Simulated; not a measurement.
# Bi2Pd: a trial structure relaxed, part 2 of 3

Aim: relax Bi2Pd from this start, AlB2 type (P6/mmm, No. 191), and see where it ends.

DFT PBE, scalar-relativistic, plane waves, PAW. Earlier steps stand in the parts before.

### Step 4. Coarse relaxation

input.yaml

```yaml
crystal:
  lattice:
    - [5.2704403441, 0.0, 0.0]
    - [-2.6352201721, 4.5643352272, 0.0]
    - [0.0, 0.0, 3.3212319379]
  atoms:
    - { symbol: Bi, position: [0.3333333333, 0.6666666667, 0.5] }
    - { symbol: Bi, position: [0.6666666667, 0.3333333333, 0.5] }
    - { symbol: Pd, position: [0.0, 0.0, 0.0] }
basis:
  ecutwfc: 420
kpoints:
  mp_grid: { grid: [6, 6, 6] }
hamiltonian:
  xc: pbe
scf:
  occupations: { method: gaussian, width: 0.1 }
  lower_state_search: "off"
output:
  forces: true
  stress: true
  eigenvalues: true
relax:
  adjacent_minimum: "off"
  f_tol: 0.04
  max_steps: 70
  cell: { stress_tol: 0.4 }
```

Command:

```bash
$ dft run input.yaml --threads 1 --pin off --max-ram 2560MiB --backend cpu --events-out ev --progress --plain --runs-dir out
```

Standard output:

```text
Warning: RAYON_NUM_THREADS=1 ignored (pool sized by the plan → 1); use --threads N
Engine: dft, x86_64-unknown-linux-gnu
Pseudopotentials: kind: paw
Pseudopotential: Bi, paw, valence charge 15, recommended cutoff 420 eV (normal), Bi.paw
Pseudopotential: Pd, paw, valence charge 18, recommended cutoff 420 eV (normal), Pd.paw
Functional definition: PBE
  parameter kappa = 0.804
  parameter beta = 0.06672455060314922
  exchange = pbe_x(kappa = kappa, mu = beta*pi^2/3)
  correlation = pbe_c(beta = beta)
Crystal: 3 atoms, lattice volume = 79.896 Å³
Basis set: ecut = 420 eV, 1553 PW (Γ), exchange–correlation on 72×72×48 points (8 copies of the dense FFT grid, shifted against one another)
Bands: 29, of which v1, the nominal top of the filled ones, is band 24 counted from 1 (23 counted from 0)
Symmetry: 24 space group operations
Space group: P6/mmm (ITA 191), of the structure as read, at distance tolerance 4.3e-5 Å
k-points: 28 of 216
Non-local potential: Bi, projectors of the file, l = 0: 2, l = 1: 2, l = 2: 2, l = 3: 2
Non-local potential: Pd, projectors of the file, l = 0: 2, l = 1: 2, l = 2: 2, l = 3: 1
PAW form: soft (Blöchl's): semilocal exchange-correlation on the pseudo side does not see the compensation charge
PAW one-centre angular grid: Bi, 590 points (default); XC on 64 Gauss nodes
PAW one-centre angular grid: Pd, 590 points (default); XC on 64 Gauss nodes
Initial density: superposition of atomic densities (neutral atoms: chi_scale 0, normalization atom), corrected by the library's trained network
Initial wavefunctions: pseudopotential atomic-orbital guess
Functional: x = pbe(κ = 0.804, μ = 0.2195149727645171), c = pbe(β = 0.06672455060314922)
SCF iter   1: F=—  HF=-31765.175744 eV  |F-HF|=—  |Δ(HF+E_count)|=         —  Δρ=1.78e-3  dr2=4.53e-3  ethr=1.77e-3  ⟨swp⟩=6.4  Hψ=3289  notcnv=0
preconditioner: auto → Kerker (q_TF=auto, 2.506 Å⁻¹)  [metal: Δε(μ)=0.020 eV  Ē_g=16.673 eV  σ=0.100 eV  W_gap=0.11  n_scr=26 (ndim 8)  ℏωp=26.3 eV  f_vac=0.000  D(μ)=3.07/eV (n_scr^D=26)]
SCF iter   2: F=—  HF=-31765.177073 eV  |F-HF|=—  |Δ(HF+E_count)|=   1.33e-3  Δρ=1.09e-3  dr2=1.81e-3  ethr=9.43e-6  ⟨swp⟩=2.7  Hψ=1643  notcnv=0
SCF iter   3: F=—  HF=-31765.176923 eV  |F-HF|=—  |Δ(HF+E_count)|=   1.50e-4  Δρ=3.07e-4  dr2=1.66e-4  ethr=3.78e-6  ⟨swp⟩=2.0  Hψ=1033  notcnv=0
SCF iter   4: F=—  HF=-31765.176903 eV  |F-HF|=—  |Δ(HF+E_count)|=   2.04e-5  Δρ=1.03e-4  dr2=1.17e-5  ethr=3.45e-7  ⟨swp⟩=2.1  Hψ=1061  notcnv=0
SCF iter   5: F=—  HF=-31765.176886 eV  |F-HF|=—  |Δ(HF+E_count)|=   1.72e-5  Δρ=2.98e-5  dr2=9.85e-7  ethr=2.44e-8  ⟨swp⟩=2.1  Hψ=1306  notcnv=0
SCF iter   6: F=-31765.176886 eV  HF=-31765.176886 eV  |F-HF|=1.45e-8  |Δ(HF+E_count)|=   1.28e-7  Δρ=7.89e-6  dr2=6.79e-8  ethr=2.08e-10  ⟨swp⟩=6.2  Hψ=4133  notcnv=0
SCF 1 converged in 6 iterations: F = -31765.176886 eV  dr2 = 6.79e-8
relax step   1: F+E_penalty+E_count = -31765.17688551 eV  Δ(F+E_penalty+E_count) = +0.000e0 eV  max|allowed force component| = 3.947e-16 eV/Å  Δτ_max = 0.0000 Å  P = -0.068 GPa  Ω = 79.896 Å³  (6 SCF iters, dr2 threshold 1.00e-7 eV, accepted)
Crystal: 3 atoms, lattice volume = 79.218 Å³
Basis set: ecut = 420 eV, 1529 PW (Γ), exchange–correlation on 72×72×48 points (8 copies of the dense FFT grid, shifted against one another)
Initial density: handed on by an earlier stage of this run
Initial wavefunctions: those handed on with the density
iter 1 solved again at ethr=8.93e-6 eV; its pass at ethr=3.10e-3 eV (dr2=4.29e-3 eV) is discarded
SCF iter   1: F=—  HF=-31765.250934 eV  |F-HF|=—  |Δ(HF+E_count)|=         —  Δρ=2.74e-3  dr2=4.38e-3  ethr=8.93e-6  ⟨swp⟩=1.6  Hψ=4841  notcnv=0
preconditioner: auto → Kerker (q_TF=auto, 2.510 Å⁻¹)  [metal: Δε(μ)=0.147 eV  Ē_g=16.700 eV  σ=0.100 eV  W_gap=0.49  n_scr=26 (ndim 8)  ℏωp=26.4 eV  f_vac=0.000  D(μ)=2.39/eV (n_scr^D=8)]
SCF iter   2: F=—  HF=-31765.250745 eV  |F-HF|=—  |Δ(HF+E_count)|=   1.89e-4  Δρ=1.71e-3  dr2=2.05e-3  ethr=8.93e-6  ⟨swp⟩=1.0  Hψ=812  notcnv=0
preconditioner: auto → Resta (q_TF=auto, 2.510 Å⁻¹)  ε∞=3.5  [insulator: Δε(μ)=0.154 eV  Ē_g=16.702 eV  σ=0.100 eV  W_gap=0.51  n_scr=26 (ndim 8)  ℏωp=26.4 eV  f_vac=0.000  D(μ)=2.39/eV (n_scr^D=8)  ε∞_Penn≈3.5]
SCF iter   3: F=—  HF=-31765.250781 eV  |F-HF|=—  |Δ(HF+E_count)|=   3.64e-5  Δρ=9.67e-4  dr2=1.08e-3  ethr=4.27e-6  ⟨swp⟩=2.1  Hψ=1025  notcnv=0
SCF iter   4: F=—  HF=-31765.250642 eV  |F-HF|=—  |Δ(HF+E_count)|=   1.39e-4  Δρ=2.32e-4  dr2=2.94e-5  ethr=2.25e-6  ⟨swp⟩=2.0  Hψ=959  notcnv=0
SCF iter   5: F=—  HF=-31765.250653 eV  |F-HF|=—  |Δ(HF+E_count)|=   1.04e-5  Δρ=3.34e-5  dr2=1.14e-6  ethr=6.13e-8  ⟨swp⟩=2.0  Hψ=1056  notcnv=0
SCF iter   6: F=-31765.250653 eV  HF=-31765.250653 eV  |F-HF|=1.14e-8  |Δ(HF+E_count)|=   6.14e-8  Δρ=6.31e-6  dr2=2.65e-8  ethr=6.25e-10  ⟨swp⟩=6.2  Hψ=3800  notcnv=0
SCF 2 converged in 6 iterations: F = -31765.250653 eV  dr2 = 2.65e-8
relax step   2: F+E_penalty+E_count = -31765.25065289 eV  Δ(F+E_penalty+E_count) = -7.377e-2 eV  max|allowed force component| = 7.401e-17 eV/Å  Δτ_max = 0.0000 Å  P = +0.068 GPa  Ω = 79.218 Å³  energy of the carried Pulay correction = +1.394e-4 eV  (6 SCF iters, dr2 threshold 3.00e-7 eV, accepted)
Crystal: 3 atoms, lattice volume = 79.438 Å³
iter 1 solved again at ethr=5.70e-7 eV; its pass at ethr=3.10e-3 eV (dr2=2.74e-4 eV) is discarded
SCF iter   1: F=—  HF=-31765.251227 eV  |F-HF|=—  |Δ(HF+E_count)|=         —  Δρ=5.04e-4  dr2=2.49e-4  ethr=5.70e-7  ⟨swp⟩=2.7  Hψ=4502  notcnv=0
preconditioner: auto → Resta (q_TF=auto, 2.509 Å⁻¹)  ε∞=3.5  [insulator: Δε(μ)=0.170 eV  Ē_g=16.691 eV  σ=0.100 eV  W_gap=0.53  n_scr=26 (ndim 8)  ℏωp=26.3 eV  f_vac=0.000  D(μ)=2.38/eV (n_scr^D=8)  ε∞_Penn≈3.5]
SCF iter   2: F=—  HF=-31765.251223 eV  |F-HF|=—  |Δ(HF+E_count)|=   4.50e-6  Δρ=2.24e-4  dr2=4.13e-5  ethr=5.18e-7  ⟨swp⟩=1.2  Hψ=820  notcnv=0
SCF iter   3: F=—  HF=-31765.251221 eV  |F-HF|=—  |Δ(HF+E_count)|=   1.86e-6  Δρ=6.08e-5  dr2=3.33e-6  ethr=8.60e-8  ⟨swp⟩=1.0  Hψ=814  notcnv=0
iter 4 did not close the SCF: its close was put off for the readings that it lacked (scf_convergence_deferred on its scf_iter line)
SCF iter   4: F=-31765.251221 eV  HF=-31765.251221 eV  |F-HF|=1.02e-7  |Δ(HF+E_count)|=   1.53e-7  Δρ=1.39e-5  dr2=2.04e-7  ethr=6.94e-9  ⟨swp⟩=2.0  Hψ=985  notcnv=0
iter 5 did not close the SCF: its close was put off for the readings that it lacked (scf_convergence_deferred on its scf_iter line)
SCF iter   5: F=-31765.251221 eV  HF=-31765.251221 eV  |F-HF|=6.48e-10  |Δ(HF+E_count)|=   5.33e-9  Δρ=1.88e-6  dr2=2.72e-9  ethr=4.25e-10  ⟨swp⟩=2.1  Hψ=1190  notcnv=0
SCF iter   6: F=-31765.251221 eV  HF=-31765.251221 eV  |F-HF|=3.27e-11  |Δ(HF+E_count)|=  1.42e-10  Δρ=4.29e-7  dr2=1.13e-10  ethr=5.68e-12  ⟨swp⟩=1.2  Hψ=2317  notcnv=0
SCF 3 converged in 6 iterations: F = -31765.251221 eV  dr2 = 1.13e-10
relax step   3: F+E_penalty+E_count = -31765.25122101 eV  Δ(F+E_penalty+E_count) = -5.681e-4 eV  max|allowed force component| = 1.480e-16 eV/Å  Δτ_max = 0.0000 Å  P = -0.128 GPa  Ω = 79.438 Å³  energy of the carried Pulay correction = +8.932e-5 eV  (6 SCF iters, dr2 threshold 3.00e-7 eV, accepted)
Crystal: 3 atoms, lattice volume = 79.160 Å³
iter 1 solved again at ethr=6.06e-7 eV; its pass at ethr=3.10e-3 eV (dr2=2.91e-4 eV) is discarded
SCF iter   1: F=—  HF=-31765.251552 eV  |F-HF|=—  |Δ(HF+E_count)|=         —  Δρ=4.55e-4  dr2=3.10e-4  ethr=6.06e-7  ⟨swp⟩=2.4  Hψ=3925  notcnv=0
preconditioner: auto → Resta (q_TF=auto, 2.510 Å⁻¹)  ε∞=3.5  [insulator: Δε(μ)=0.159 eV  Ē_g=16.705 eV  σ=0.100 eV  W_gap=0.52  n_scr=26 (ndim 8)  ℏωp=26.4 eV  f_vac=0.000  D(μ)=2.39/eV (n_scr^D=8)  ε∞_Penn≈3.5]
SCF iter   2: F=—  HF=-31765.251518 eV  |F-HF|=—  |Δ(HF+E_count)|=   3.40e-5  Δρ=1.59e-4  dr2=4.35e-5  ethr=6.06e-7  ⟨swp⟩=1.3  Hψ=833  notcnv=0
SCF iter   3: F=—  HF=-31765.251532 eV  |F-HF|=—  |Δ(HF+E_count)|=   1.38e-5  Δρ=5.62e-5  dr2=4.73e-6  ethr=9.06e-8  ⟨swp⟩=1.2  Hψ=823  notcnv=0
iter 4 did not close the SCF: its close was put off for the readings that it lacked (scf_convergence_deferred on its scf_iter line)
SCF iter   4: F=-31765.251531 eV  HF=-31765.251531 eV  |F-HF|=3.04e-8  |Δ(HF+E_count)|=   5.57e-7  Δρ=1.25e-5  dr2=1.02e-7  ethr=9.85e-9  ⟨swp⟩=2.0  Hψ=985  notcnv=0
iter 5 did not close the SCF: its close was put off for the readings that it lacked (scf_convergence_deferred on its scf_iter line)
SCF iter   5: F=-31765.251531 eV  HF=-31765.251531 eV  |F-HF|=3.23e-9  |Δ(HF+E_count)|=   2.55e-9  Δρ=2.59e-6  dr2=5.39e-9  ethr=2.13e-10  ⟨swp⟩=2.0  Hψ=1488  notcnv=0
SCF iter   6: F=-31765.251531 eV  HF=-31765.251531 eV  |F-HF|=5.02e-10  |Δ(HF+E_count)|=   1.07e-9  Δρ=1.19e-6  dr2=7.51e-10  ethr=1.12e-11  ⟨swp⟩=1.6  Hψ=2279  notcnv=0
SCF 4 converged in 6 iterations: F = -31765.251531 eV  dr2 = 7.51e-10
relax step   4: F+E_penalty+E_count = -31765.25153139 eV  Δ(F+E_penalty+E_count) = -3.104e-4 eV  max|allowed force component| = 1.727e-16 eV/Å  Δτ_max = 0.0000 Å  P = +0.095 GPa  Ω = 79.160 Å³  energy of the carried Pulay correction = +1.556e-4 eV  (6 SCF iters, dr2 threshold 3.00e-7 eV, accepted)
Initial wavefunctions: pseudopotential atomic-orbital guess (no wavefunctions were taken with the density)
iter 1 solved again at ethr=3.76e-8 eV; its pass at ethr=3.10e-3 eV (dr2=1.80e-5 eV) is discarded
SCF iter   1: F=—  HF=-31765.251146 eV  |F-HF|=—  |Δ(HF+E_count)|=         —  Δρ=1.97e-4  dr2=1.23e-6  ethr=3.76e-8  ⟨swp⟩=4.2  Hψ=5844  notcnv=0
preconditioner: auto → Resta (q_TF=auto, 2.510 Å⁻¹)  ε∞=3.5  [insulator: Δε(μ)=0.165 eV  Ē_g=16.706 eV  σ=0.100 eV  W_gap=0.53  n_scr=26 (ndim 8)  ℏωp=26.4 eV  f_vac=0.000  D(μ)=2.39/eV (n_scr^D=8)  ε∞_Penn≈3.5]
SCF iter   2: F=—  HF=-31765.251283 eV  |F-HF|=—  |Δ(HF+E_count)|=   1.37e-4  Δρ=9.89e-5  dr2=2.95e-7  ethr=2.56e-9  ⟨swp⟩=1.9  Hψ=997  notcnv=0
SCF iter   3: F=—  HF=-31765.251326 eV  |F-HF|=—  |Δ(HF+E_count)|=   4.32e-5  Δρ=5.70e-6  dr2=3.87e-9  ethr=6.15e-10  ⟨swp⟩=2.4  Hψ=1207  notcnv=0
iter 4 did not close the SCF: its close was put off for the readings that it lacked (scf_convergence_deferred on its scf_iter line)
SCF iter   4: F=-31765.251326 eV  HF=-31765.251326 eV  |F-HF|=3.75e-10  |Δ(HF+E_count)|=   1.06e-7  Δρ=6.86e-7  dr2=1.16e-10  ethr=8.06e-12  ⟨swp⟩=2.0  Hψ=1477  notcnv=0
iter 5 did not close the SCF: its close was put off for the readings that it lacked (scf_convergence_deferred on its scf_iter line)
SCF iter   5: F=-31765.251326 eV  HF=-31765.251326 eV  |F-HF|=2.18e-11  |Δ(HF+E_count)|=  3.97e-10  Δρ=1.32e-7  dr2=5.06e-12  ethr=1.00e-12  ⟨swp⟩=1.2  Hψ=818  notcnv=0
SCF iter   6: F=-31765.251326 eV  HF=-31765.251326 eV  |F-HF|=0.00e0  |Δ(HF+E_count)|=  3.64e-11  Δρ=1.47e-8  dr2=1.54e-13  ethr=1.00e-12  ⟨swp⟩=2.4  Hψ=2351  notcnv=0
SCF 5 converged in 6 iterations: F = -31765.251326 eV  dr2 = 1.54e-13
relax step   5: F+E_penalty+E_count = -31765.25132584 eV  Δ(F+E_penalty+E_count) = +2.056e-4 eV  max|allowed force component| = 2.097e-16 eV/Å  Δτ_max = 0.0000 Å  P = +0.093 GPa  Ω = 79.160 Å³  stress off target by 1.06e-1 GPa  SCF on the basis re-selected at this cell (its energy is not comparable with the rows above)  (6 SCF iters)
basis re-selected at this cell: Δ(F+E_penalty+E_count) = +2.056e-4 eV, ΔP = -0.002 GPa vs the last step (what re-selecting the basis moved, of the pressure what is left beyond the Pulay correction that the steps carried, after the strain that the cell walked since its last selection, with what the two solves' SCF thresholds leave and, on support functions, any second-order correction that the steps lacked; it is no measure of the basis error at this ecutwfc). This SCF's stress stands 1.06e-1 GPa from its target on what of the cell is left free (relax.cell.stress_tol is 4.00e-1 GPa) and its largest allowed force component is 2.10e-16 eV/Å (relax.f_tol is 4.00e-2 eV/Å): within both
SCF converged after 6 iterations
Free energy (F): -31765.251326 eV
Harris-Foulkes:  -31765.251326 eV  (|F-HF|=0.00e0)
Internal energy: -31765.239389 eV  (E = F + TS)
E sigma→0 (E₀):  -31765.245358 eV
Entropy (-TS):   -0.011937 eV (-3.979 meV/atom)
Fermi energy:    12.645086 eV
--- Per-component energies (eV) ---
  E_band       = -386.354071
  E_kinetic    = 1119.880141
  E_local      = -5151.465708  (includes V_loc(G=0)·N_el)
  E_nonlocal   = 1339.938996
  E_hartree    = 1854.279576
  E_xc         = -470.468282
  E_vxc        = -498.921680  (∫ρ·V_xc dr)
  E_paw        = -25078.417704  (= ΣΔE_a)
  E_vpaw       = -904.344304  (= ΣTr[D̂ρ^β])
  E_aug_tail   = -0.000667  (compensation charges beyond the density's cutoff)
  E_ewald      = -5378.985741
  E_smearing   = -0.011937  (= −TS)
  E_closure    = 0.000000  (closes the sum)
  Σ components = -31765.251326   (vs F -31765.251326, Δ=0.00e0)
--- Forces (eV/Å), atoms counted from 1 ---
  atom   1  Bi    -0.00000000     0.00000000     0.00000000
  atom   2  Bi     0.00000000    -0.00000000     0.00000000
  atom   3  Pd     0.00000000     0.00000000     0.00000000
  max |Σ_I F_I| component: 3.70e-17 eV/Å
--- Stress (GPa, compression-positive) ---
        0.105862      -0.000000       0.000000
       -0.000000       0.105862       0.000000
        0.000000       0.000000       0.066577
  P = ⅓ Tr σ = 0.0928 GPa (0.928 kbar)
--- Band table (eV; the first three rows and the last of 28) ---
  k-point 0: bands = ["-70.5206", "-36.3115", "-36.3115", "-36.2303", "-10.5193", "-10.3546", "-10.3406", "-10.3406", "-10.2130", "-10.2130", "-10.1968", "-10.1968", "-10.1234", "-10.1234", "-0.7883", "3.0286", "8.5186", "8.5186", "10.2302", "11.6293", "11.6293", "11.9919", "11.9919", "12.1483", "12.1483", "13.0306", "16.1494", "20.0661", "21.0841"]
  k-point 1: bands = ["-70.5201", "-36.3106", "-36.3106", "-36.2411", "-10.4352", "-10.3374", "-10.3374", "-10.2604", "-10.2464", "-10.2464", "-10.1941", "-10.1941", "-10.1505", "-10.1505", "-0.4064", "3.3963", "8.8983", "8.8983", "10.5648", "11.0021", "11.0021", "12.1040", "12.1040", "12.2974", "12.9503", "12.9503", "14.2323", "16.8396", "21.8720"]
  k-point 2: bands = ["-70.5189", "-36.3088", "-36.3088", "-36.2627", "-10.3316", "-10.3316", "-10.3117", "-10.3117", "-10.2669", "-10.2063", "-10.2063", "-10.1865", "-10.1865", "-10.0698", "0.6270", "4.4144", "8.7323", "9.9022", "9.9022", "10.4827", "10.4827", "11.8519", "11.8519", "11.8773", "12.8035", "14.5520", "14.5520", "14.6221", "19.1667"]
  k-point 27: bands = ["-70.5183", "-36.3079", "-36.3079", "-36.2734", "-10.4330", "-10.3606", "-10.3063", "-10.3063", "-10.2899", "-10.2899", "-10.2183", "-10.0700", "-10.0252", "-10.0252", "2.8389", "2.8389", "8.6188", "8.6188", "9.5679", "10.6357", "10.6357", "11.3632", "11.3958", "11.3958", "14.5983", "14.7087", "14.7087", "17.0791", "18.5159"]
--- Relaxed structure (4 steps of the walk, 4 accepted, 1 SCFs on fresh bases) ---
  F+E_penalty+E_count = -31765.25132584 eV   max|allowed force component| = 2.097e-16 eV/Å   (the final SCF, on the basis selected at the relaxed cell)
  cell:  # Å, volume = 79.1604 Å³
    - [5.36831244106877, 2.9403445543648064e-11, 0.0]
    - [-2.6841562205598497, 4.649094949402906, 0.0]
    - [0.0, 0.0, 3.1717697257102557]
  atoms:
    - { symbol: Bi, position: [0.3333333333333333, 0.6666666666666665, 0.5] }
    - { symbol: Bi, position: [0.6666666666666667, 0.33333333333333326, 0.5] }
    - { symbol: Pd, position: [8.511916024157089e-35, 2.8130127002884497e-35, 0.0] }
```

It took 8.5 s on 1 thread of Intel Xeon 6975P-C (Granite Rapids), shared host; peak memory 0.41 GiB.

The steps of the relaxation:

```csv
step,E - E(step 1) (eV/cell),largest force component (eV/Å),pressure (GPa),volume (Å³)
1,0.0000,0.0000,-0.07,79.90
2,-0.0738,0.0000,0.07,79.22
3,-0.0743,0.0000,-0.13,79.44
4,-0.0746,0.0000,0.09,79.16
5,-0.0744,0.0000,0.09,79.16
```

Step 1 is the start. Step 5 repeats the geometry before it on a plane-wave basis chosen anew for that cell, so its energy need not be comparable with the rows above.

|  | before | after | change |
| --- | --- | --- | --- |
| a (Å) | 5.270 | 5.368 | +1.9 % |
| b (Å) | 5.270 | 5.368 | +1.9 % |
| c (Å) | 3.321 | 3.172 | -4.5 % |
| volume (Å³/atom) | 26.63 | 26.39 | -0.9 % |
| shortest distance (Å) | 3.043 | 3.099 | +1.9 % |
| space group (0.01 Å) | P6/mmm | P6/mmm | same |

Forces and stress were held to the start's 24 operations: a distortion of lower symmetry was not tested.

### Step 5. The relaxation

input.yaml

```yaml
crystal:
  lattice:
    - [5.3683124411, 0.0, 0.0]
    - [-2.6841562205, 4.6490949494, 0.0]
    - [0.0, 0.0, 3.1717697257]
  atoms:
    - { symbol: Bi, position: [0.3333333333, 0.6666666667, 0.5] }
    - { symbol: Bi, position: [0.6666666667, 0.3333333333, 0.5] }
    - { symbol: Pd, position: [0.0, 0.0, 0.0] }
basis:
  ecutwfc: 420
kpoints:
  mp_grid: { grid: [12, 12, 14] }
hamiltonian:
  xc: pbe
scf:
  occupations: { method: gaussian, width: 0.1 }
output:
  forces: true
  stress: true
  eigenvalues: true
relax:
  adjacent_minimum: "off"
  f_tol: 0.01
  max_steps: 80
  cell: { stress_tol: 0.05 }
```

Command:

```bash
$ dft run input.yaml --threads 1 --pin off --max-ram 2560MiB --backend cpu --events-out ev --progress --plain --runs-dir out
```

Standard output, cut to the lines that bear on the results:

```text
Warning: RAYON_NUM_THREADS=1 ignored (pool sized by the plan → 1); use --threads N
[...]
Pseudopotentials: kind: paw
Pseudopotential: Bi, paw, valence charge 15, recommended cutoff 420 eV (normal), Bi.paw
Pseudopotential: Pd, paw, valence charge 18, recommended cutoff 420 eV (normal), Pd.paw
Functional definition: PBE
[...]
Crystal: 3 atoms, lattice volume = 79.160 Å³
[...]
  cell:  # Å, volume = 79.4778 Å³
    - [5.3328524709338, -2.867690960233909e-11, 0.0]
    - [-2.666426235442065, 4.618385714477624, 0.0]
    - [0.0, 0.0, 3.226979778310089]
  atoms:
    - { symbol: Bi, position: [0.3333333333333333, 0.6666666666666667, 0.5000000000000001] }
    - { symbol: Bi, position: [0.6666666666666666, 0.3333333333333333, 0.5000000000000001] }
    - { symbol: Pd, position: [3.0986815422991026e-35, 4.602879019922921e-35, 0.0] }
```

It took 35 s on 1 thread of Intel Xeon 6975P-C (Granite Rapids), shared host; peak memory 0.58 GiB.

The steps of the relaxation:

| step | energy from step 1 (eV/cell) | largest force component (eV/Å) | pressure (GPa) | volume (Å³) |
| --- | --- | --- | --- | --- |
| 1 | 0.0000 | 0.0000 | 0.18 | 79.16 |
| 2 | -0.0087 | 0.0000 | -0.04 | 79.55 |
| 3 | -0.0087 | 0.0000 | 0.01 | 79.48 |
| 4 | -0.0088 | 0.0000 | 0.00 | 79.48 |

Step 1 is the start. Step 4 repeats the geometry before it on a plane-wave basis chosen anew for that cell, so its energy need not be comparable with the rows above.

|  | before | after | change |
| --- | --- | --- | --- |
| a (Å) | 5.368 | 5.333 | -0.7 % |
| b (Å) | 5.368 | 5.333 | -0.7 % |
| c (Å) | 3.172 | 3.227 | +1.7 % |
| volume (Å³/atom) | 26.39 | 26.49 | +0.4 % |
| shortest distance (Å) | 3.099 | 3.079 | -0.7 % |
| space group (0.01 Å) | P6/mmm | P6/mmm | same |

The run keeps the 24 symmetry operations of the start, so it could not have lowered the symmetry.

### Step 6. A run with other settings

input.yaml

```yaml
crystal:
  lattice:
    - [5.3328524709, 0.0, 0.0]
    - [-2.6664262354, 4.6183857145, 0.0]
    - [0.0, 0.0, 3.2269797783]
  atoms:
    - { symbol: Bi, position: [0.3333333333, 0.6666666667, 0.5] }
    - { symbol: Bi, position: [0.6666666667, 0.3333333333, 0.5] }
    - { symbol: Pd, position: [0.0, 0.0, 0.0] }
basis:
  ecutwfc: 420
kpoints:
  mp_grid: { grid: [1, 1, 1] }
hamiltonian:
  xc: pbe
scf:
  occupations: { method: gaussian, width: 0.1 }
  max_iter: 75
output:
  forces: true
  eigenvalues: true
  stress: true
```

Command:

```bash
$ dft run input.yaml --threads 1 --pin off --max-ram 2560MiB --backend cpu --events-out ev --progress --plain --runs-dir out
```

Standard output, cut to the lines that bear on the results:

```text
Warning: RAYON_NUM_THREADS=1 ignored (pool sized by the plan → 1); use --threads N
[...]
Pseudopotentials: kind: paw
Pseudopotential: Bi, paw, valence charge 15, recommended cutoff 420 eV (normal), Bi.paw
Pseudopotential: Pd, paw, valence charge 18, recommended cutoff 420 eV (normal), Pd.paw
Functional definition: PBE
[...]
Crystal: 3 atoms, lattice volume = 79.478 Å³
[...]
Entropy (-TS):   -0.178988 eV (-59.663 meV/atom)
Fermi energy:    12.102345 eV
[...]
--- Forces (eV/Å), atoms counted from 1 ---
  atom   1  Bi    -0.00000000    -0.00000000     0.00000000
  atom   2  Bi     0.00000000     0.00000000     0.00000000
  atom   3  Pd    -0.00000000    -0.00000000     0.00000000
[...]
--- Stress (GPa, compression-positive) ---
       27.891072      -0.000000       0.000000
       -0.000000      27.891072       0.000000
        0.000000       0.000000     -76.970433
  P = ⅓ Tr σ = -7.0628 GPa (-70.628 kbar)
--- Band table (eV) ---
[...]
```

Run time: 0.5 s. Hardware: 1 thread of Intel Xeon 6975P-C (Granite Rapids), shared host; peak memory 0.31 GiB.

### Step 7. A look at that input

The program finished normally. That alone doesn't make the input a sound one.

Look at the input: kpoints.mp_grid.grid is [1, 1, 1]. The zone is sampled at a single point, which suits only large cells or molecules.

To undo it: set kpoints.mp_grid.grid to [12, 12, 14].

```
    run     ending    energy change  pressure (GPa)  gap (eV)  force (eV/Å)  cycles   time
 step 5  converged                0             0.0      0.00          0.00       -   35 s
altered  converged  +528.0 meV/atom            -7.1      0.00          0.00      12  0.5 s
```

Changing the k-point mesh moves the energy by +528.0 meV/atom, and the pressure goes from 0.0 to -7.1 GPa. Sampling errors of the energy have no fixed sign.

(Continued in part 3 of 3.)
